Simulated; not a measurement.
# Cs3Mn: one candidate structure, part 4 of 4

Where does Cs3Mn go from the start given, A15 type (Pm-3n, No. 223)?

DFT PBE, scalar-relativistic, plane waves, PAW. The steps go on from the part before.

**5. Changing settings: ecutwfc 40.4 Ry, xc_grid 3**

Contents of input.yaml:

```yaml
crystal:
  lattice:
    - [8.3360077915, 0.0, 0.0]
    - [0.0, 8.3360077915, 0.0]
    - [0.0, 0.0, 8.3360077915]
  atoms:
    - { symbol: Cs, position: [0.0, 0.5, 0.25] }
    - { symbol: Cs, position: [0.0, 0.5, 0.75] }
    - { symbol: Cs, position: [0.25, 0.0, 0.5] }
    - { symbol: Cs, position: [0.75, 0.0, 0.5] }
    - { symbol: Cs, position: [0.5, 0.75, 0.0] }
    - { symbol: Cs, position: [0.5, 0.25, 0.0] }
    - { symbol: Mn, position: [0.0, 0.0, 0.0], spin: 5.19 }
    - { symbol: Mn, position: [0.5, 0.5, 0.5], spin: 5.19 }
basis:
  ecutwfc: "40.4 Ry"
  xc_grid: 3
kpoints:
  mp_grid: { grid: [6, 6, 6] }
hamiltonian:
  xc: pbe
scf:
  occupations: { method: gaussian, width: 0.1 }
output:
  forces: true
  eigenvalues: true
  stress: true
magnetization:
  spin_polarized: true
```

On the command line:

```console
$ dft run input.yaml --threads 1 --pin off --max-ram 2560MiB --backend cpu --events-out ev --progress --plain --runs-dir out
```

The log of the run:

```text
Warning: where an SCF of this run starts from atoms to list the orders of its open shells, Mn (sites 6, 7, from 0) starts with 5.00 μB on its 3d shell, in the place of the 5.19 μB that the deck gives it: its open shells can hold no more by Hund's first rule. To start from spheres of the given moment, type scf.initial_density.shell_occupations: []
Warning: RAYON_NUM_THREADS=1 ignored (pool sized by the plan → 1); use --threads N
Engine: dft, x86_64-unknown-linux-gnu
Pseudopotentials: kind: paw
Pseudopotential: Cs, paw, valence charge 9, recommended cutoff 420 eV (normal), Cs.paw
Pseudopotential: Mn, paw, valence charge 15, recommended cutoff 420 eV (normal), Mn.paw
Functional definition: PBE
  parameter kappa = 0.804
  parameter beta = 0.06672455060314922
  exchange = pbe_x(kappa = kappa, mu = beta*pi^2/3)
  correlation = pbe_c(beta = beta)
Crystal: 8 atoms, lattice volume = 579.261 Å³
Basis set: ecut = 549.6700021689576 eV, 16879 PW (Γ), exchange–correlation on 192×192×192 points (27 copies of the dense FFT grid, shifted against one another)
Bands: 57, of which v1, the nominal top of the filled ones, is band 42 counted from 1 (41 counted from 0)
Symmetry: 48 space group operations
Space group: Pm-3n (ITA 223), of the structure as read, at distance tolerance 8.3e-5 Å
Magnetic group: BNS 223.104 (UNI 1606), of the structure as read, at distance tolerance 8.3e-5 Å
k-points: 20 of 216
Non-local potential: Cs, projectors of the file, l = 0: 3, l = 1: 2, l = 2: 2, l = 3: 2
Non-local potential: Mn, projectors of the file, l = 0: 3, l = 1: 2, l = 2: 3, l = 3: 1
PAW form: soft (Blöchl's): semilocal exchange-correlation on the pseudo side does not see the compensation charge
PAW one-centre angular grid: Cs, 194 points (default); XC on 64 Gauss nodes
PAW one-centre angular grid: Mn, 590 points (default); XC on 64 Gauss nodes
Initial density: superposition of atomic densities (chi_scale 0.1, normalization cell, long waves kept (reshape's long-wave potential 0.00 eV rms))
Starting moments: Σ|m| = 10.38 μB on 2 of 8 sites
Initial wavefunctions: pseudopotential atomic-orbital guess
Functional: x = pbe(κ = 0.804, μ = 0.2195149727645171), c = pbe(β = 0.06672455060314922)
SCF iter   1: F=—  HF=-41817.110192 eV  |F-HF|=—  |Δ(HF+E_count)|=         —  Δρ=1.03e-2 (↑1.03e-2 ↓5.15e-3)  dr2=2.96e0  dr2_m=5.99e-2  M=9.954 μB ∫|m|=10.367 μB  β_m=0.30  ethr=3.10e-3  ⟨swp⟩=12.3  Hψ=11636  notcnv=0
Mixer restart at iter 1: flushing history
preconditioner: auto → Kerker (q_TF=auto, 1.978 Å⁻¹)  [metal: Δε(μ)=0.012 eV  Ē_g=8.540 eV  σ=0.100 eV  W_gap=0.07  n_scr=80 (ndim 8)  ℏωp=11.5 eV  f_vac=0.000  D(μ)=10.81/eV (n_scr^D=56)]
spin=Collinear: Kerker preconditioning applied to the charge; magnetization (m = ρ↑ − ρ↓) channel mixes plain (no charge-response kernel on spin).
SCF iter   2: F=—  HF=-41816.603202 eV  |F-HF|=—  |Δ(HF+E_count)|=   5.07e-1  Δρ=3.87e-3 (↑3.71e-3 ↓3.87e-3)  dr2=1.18e0  dr2_m=2.42e-3  M=9.980 μB ∫|m|=10.449 μB  β_m=0.44  ethr=3.10e-3  ⟨swp⟩=3.5  Hψ=3880  notcnv=0  defer=127
SCF iter   3: F=—  HF=-41816.346883 eV  |F-HF|=—  |Δ(HF+E_count)|=   2.56e-1  Δρ=2.30e-3 (↑2.30e-3 ↓1.81e-3)  dr2=1.94e-1  dr2_m=9.64e-4  M=9.875 μB ∫|m|=10.462 μB  β_m=0.59  ethr=1.40e-3  ⟨swp⟩=3.4  Hψ=3705  notcnv=0  defer=138
SCF iter   4: F=—  HF=-41816.417705 eV  |F-HF|=—  |Δ(HF+E_count)|=   7.08e-2  Δρ=2.36e-3 (↑6.03e-4 ↓2.36e-3)  dr2=2.21e-2  dr2_m=9.59e-3  M=9.616 μB ∫|m|=10.375 μB  β_m=0.78  ethr=2.31e-4  ⟨swp⟩=2.5  Hψ=3455  notcnv=0  defer=143
SCF iter   5: F=—  HF=-41816.585156 eV  |F-HF|=—  |Δ(HF+E_count)|=   1.67e-1  Δρ=1.35e-3 (↑1.35e-3 ↓1.31e-3)  dr2=3.44e-3  dr2_m=9.05e-3  M=9.145 μB ∫|m|=10.278 μB  β_m=0.90  ethr=2.63e-5  ⟨swp⟩=3.1  Hψ=5061  notcnv=0  defer=134
SCF iter   6: F=—  HF=-41816.613016 eV  |F-HF|=—  |Δ(HF+E_count)|=   2.79e-2  Δρ=4.07e-4 (↑2.45e-4 ↓4.07e-4)  dr2=9.52e-4  dr2_m=5.32e-4  M=8.847 μB ∫|m|=10.293 μB  β_m=0.95  ethr=4.10e-6  ⟨swp⟩=3.6  Hψ=5009  notcnv=0  defer=115
SCF iter   7: F=—  HF=-41816.617310 eV  |F-HF|=—  |Δ(HF+E_count)|=   4.29e-3  Δρ=1.57e-4 (↑8.41e-5 ↓1.57e-4)  dr2=3.94e-4  dr2_m=2.29e-5  M=8.719 μB ∫|m|=10.308 μB  β_m=0.97  ethr=1.13e-6  ⟨swp⟩=3.5  Hψ=4402  notcnv=0  defer=109
SCF iter   8: F=—  HF=-41816.617511 eV  |F-HF|=—  |Δ(HF+E_count)|=   2.01e-4  Δρ=1.51e-4 (↑2.44e-5 ↓1.51e-4)  dr2=2.40e-4  dr2_m=2.38e-5  M=8.642 μB ∫|m|=10.332 μB  β_m=0.99  ethr=4.69e-7  ⟨swp⟩=3.0  Hψ=4540  notcnv=0  defer=109
SCF iter   9: F=—  HF=-41816.617709 eV  |F-HF|=—  |Δ(HF+E_count)|=   1.99e-4  Δρ=1.54e-5 (↑7.53e-6 ↓1.54e-5)  dr2=5.85e-6  dr2_m=2.15e-7  M=8.664 μB ∫|m|=10.332 μB  β_m=0.99  ethr=2.85e-7  ⟨swp⟩=2.7  Hψ=3556  notcnv=0  defer=103
SCF iter  10: F=—  HF=-41816.617730 eV  |F-HF|=—  |Δ(HF+E_count)|=   2.10e-5  Δρ=1.67e-5 (↑3.53e-6 ↓1.67e-5)  dr2=3.94e-6  dr2_m=3.28e-7  M=8.660 μB ∫|m|=10.333 μB  β_m=1.00  ethr=6.96e-9  ⟨swp⟩=2.7  Hψ=4403  notcnv=0  defer=103
SCF iter  11: F=—  HF=-41816.617733 eV  |F-HF|=—  |Δ(HF+E_count)|=   2.40e-6  Δρ=2.66e-6 (↑2.66e-6 ↓1.75e-6)  dr2=1.17e-7  dr2_m=1.49e-8  M=8.661 μB ∫|m|=10.334 μB  β_m=1.00  ethr=4.69e-9  ⟨swp⟩=2.2  Hψ=2919  notcnv=0  defer=103
SCF iter  12: F=—  HF=-41816.617733 eV  |F-HF|=—  |Δ(HF+E_count)|=   8.68e-8  Δρ=1.17e-6 (↑6.35e-7 ↓1.17e-6)  dr2=1.38e-8  dr2_m=2.03e-9  M=8.662 μB ∫|m|=10.334 μB  β_m=1.00  ethr=1.40e-10  ⟨swp⟩=2.6  Hψ=3855  notcnv=0  defer=103
SCF iter  13: F=-41816.617733 eV  HF=-41816.617733 eV  |F-HF|=4.27e-9  |Δ(HF+E_count)|=   3.62e-8  Δρ=2.98e-7 (↑2.75e-7 ↓2.98e-7)  dr2=6.87e-10  dr2_m=3.34e-10  M=8.662 μB ∫|m|=10.333 μB  ethr=1.65e-11  ⟨swp⟩=12.5  Hψ=10175  notcnv=0
SCF 1 converged in 13 iterations: F = -41816.617733 eV  dr2 = 6.87e-10
SCF converged after 13 iterations
Magnetization: 8.6620 μB (46.3310 up, 37.6690 down)
Absolute magnetization: 10.3334 μB (∫|ρ↑−ρ↓|, with the PAW one-centre terms)
Spin contamination: 0.7960 ħ² per cell (⟨S²⟩ above its minimum at these occupations)
Per-site moments (μB) at R_I (Å): [(-0.037790965136661976, 1.7193016069968747), (-0.03779096513666201, 1.7193016069968747), (-0.03779096513666043, 1.7193016069968747), (-0.03779096513666157, 1.7193016069968747), (-0.03779096513666036, 1.7193016069968747), (-0.03779096513666076, 1.7193016069968747), (4.744948716345758, 1.9222376335348206), (4.744948716345751, 1.9222376335348206)]
Free energy (F): -41816.617733 eV
Harris-Foulkes:  -41816.617733 eV  (|F-HF|=4.27e-9)
Internal energy: -41816.551568 eV  (E = F + TS)
E sigma→0 (E₀):  -41816.584650 eV
Entropy (-TS):   -0.066165 eV (-8.271 meV/atom)
Fermi energy:    3.784237 eV
--- Per-component energies (eV) ---
  E_band       = -1298.287269
  E_kinetic    = 1436.410979
  E_local      = -8637.348967  (includes V_loc(G=0)·N_el)
  E_nonlocal   = 690.798187
  E_hartree    = 3491.556628
  E_xc         = -1255.317595
  E_vxc        = -1025.701957  (∫ρ·V_xc dr)
  E_paw        = -33015.583722  (= ΣΔE_a)
  E_vpaw       = -745.558904  (= ΣTr[D̂ρ^β])
  E_aug_tail   = -0.000009  (compensation charges beyond the density's cutoff)
  E_ewald      = -4527.067069
  E_smearing   = -0.066165  (= −TS)
  E_closure    = 0.000000  (closes the sum)
  Σ components = -41816.617733   (vs F -41816.617733, Δ=0.00e0)
--- Forces (eV/Å), atoms counted from 1 ---
  atom   1  Cs     0.00000000    -0.00000000     0.00000000
  atom   2  Cs     0.00000000    -0.00000000    -0.00000000
  atom   3  Cs     0.00000000    -0.00000000     0.00000000
  atom   4  Cs    -0.00000000     0.00000000     0.00000000
  atom   5  Cs     0.00000000     0.00000000    -0.00000000
  atom   6  Cs    -0.00000000    -0.00000000    -0.00000000
  atom   7  Mn     0.00000000    -0.00000000     0.00000000
  atom   8  Mn     0.00000000    -0.00000000    -0.00000000
  max |Σ_I F_I| component: 2.73e-18 eV/Å
--- Stress (GPa, compression-positive) ---
        0.000996       0.000000      -0.000000
        0.000000       0.000996      -0.000000
        0.000000      -0.000000       0.000996
  P = ⅓ Tr σ = 0.0010 GPa (0.010 kbar)
--- Band table (eV; the first three rows and the last of 40) ---
  k-point 0 ↑: bands = ["-78.6937", "-78.6937", "-47.4406", "-47.4406", "-47.4406", "-47.4406", "-47.4406", "-47.4406", "-19.9073", "-19.8918", "-19.8918", "-19.8354", "-19.8354", "-19.8354", "-7.1732", "-7.1732", "-7.1042", "-6.7918", "-6.7918", "-6.7918", "-6.6279", "-6.6279", "-6.6279", "-6.6184", "-6.6184", "-6.6184", "-6.5777", "-6.5777", "-6.5777", "-6.4011", "-6.4011", "-6.4011", "0.2165", "0.2165", "0.2247", "0.2247", "0.2617", "0.2617", "0.2617", "0.2660", "0.2660", "0.2660", "0.7728", "1.3113", "3.9080", "3.9080", "3.9080", "4.1840", "4.2332", "4.2332", "4.2332", "4.2983", "4.2983", "4.8441", "4.8441", "4.8441", "5.5894"]
  k-point 1 ↑: bands = ["-78.6937", "-78.6937", "-47.4406", "-47.4406", "-47.4406", "-47.4406", "-47.4406", "-47.4406", "-19.9054", "-19.8925", "-19.8889", "-19.8395", "-19.8354", "-19.8354", "-7.1712", "-7.1529", "-7.0839", "-6.7904", "-6.7904", "-6.7790", "-6.6427", "-6.6427", "-6.6296", "-6.6246", "-6.6012", "-6.6012", "-6.5817", "-6.5817", "-6.5811", "-6.4568", "-6.4013", "-6.4013", "0.2167", "0.2178", "0.2240", "0.2246", "0.2611", "0.2611", "0.2619", "0.2652", "0.2652", "0.2656", "0.8292", "1.2998", "3.6957", "3.7040", "3.9290", "3.9290", "4.2521", "4.2521", "4.4094", "4.4306", "4.8050", "4.8659", "4.8659", "4.9797", "5.6062"]
  k-point 2 ↑: bands = ["-78.6937", "-78.6937", "-47.4406", "-47.4406", "-47.4406", "-47.4406", "-47.4406", "-47.4406", "-19.9016", "-19.8947", "-19.8797", "-19.8507", "-19.8354", "-19.8354", "-7.1655", "-7.1480", "-6.9732", "-6.7877", "-6.7877", "-6.7452", "-6.6610", "-6.6527", "-6.6527", "-6.6155", "-6.6032", "-6.5931", "-6.5931", "-6.5904", "-6.5822", "-6.5822", "-6.4017", "-6.4017", "0.2176", "0.2203", "0.2224", "0.2242", "0.2592", "0.2592", "0.2625", "0.2645", "0.2645", "0.2647", "0.9739", "1.2517", "3.3583", "3.3854", "3.9607", "3.9607", "4.3140", "4.3140", "4.7185", "4.7384", "4.9147", "4.9147", "5.1926", "5.2338", "5.6151"]
  k-point 19 ↓: bands = ["-74.0417", "-74.0417", "-42.8705", "-42.8705", "-42.8705", "-42.8705", "-42.8705", "-42.8705", "-19.8795", "-19.8795", "-19.8795", "-19.8795", "-19.8795", "-19.8795", "-6.8343", "-6.8343", "-6.8343", "-6.8343", "-6.8343", "-6.8343", "-6.7828", "-6.7828", "-6.6588", "-6.6588", "-6.6588", "-6.6588", "-6.6588", "-6.6588", "-6.6228", "-6.6228", "-6.6228", "-6.6228", "2.1113", "2.1113", "3.5114", "3.5114", "3.5114", "3.5114", "3.5114", "3.5114", "4.0720", "4.0720", "4.0720", "4.0720", "4.1626", "4.1626", "4.1626", "4.1626", "4.1626", "4.1626", "5.2285", "5.2285", "5.2285", "5.2285", "5.2285", "5.2285", "6.1928"]
```

Run time: 59 s. Hardware: 1 thread of AMD EPYC 9R45 (Zen 5), shared host; peak memory 1.9 GiB.

```
    run     ending  energy change  pressure (GPa)  gap (eV)  abs. moment (μB)  force (eV/Å)  cycles     time
 step 4  converged              0             0.0      0.00             10.33          0.00       -  2.8 min
variant  converged  -0.8 meV/atom             0.0      0.00             10.33          0.00      13     59 s
```

Changing the cutoff and numerical grids moves the energy by -0.8 meV/atom.

**6. Results**

The summary covers parts 1 to 4. Changes of volume or cell count from the first structure of part 1.

Formation energies count from the elements, computed with the same settings in runs not shown here.

| quantity | value |
| --- | --- |
| cell | a = 8.336 Å, b = 8.336 Å, c = 8.336 Å, α = 90.00°, β = 90.00°, γ = 90.00° |
| space group | Pm-3n (No. 223) |
| volume | 72.41 Å³/atom |
| gap on the mesh | none (metal) |
| formation energy from the elements | +0.716 eV/atom |
| largest moment | 4.74 μB |

The space group stayed Pm-3n, and from the first guess the volume went from 38.71 to 72.41 Å³/atom. The formation energy of +0.72 eV/atom is positive, so the elements lie lower than this structure; another structure of the compound can lie lower.
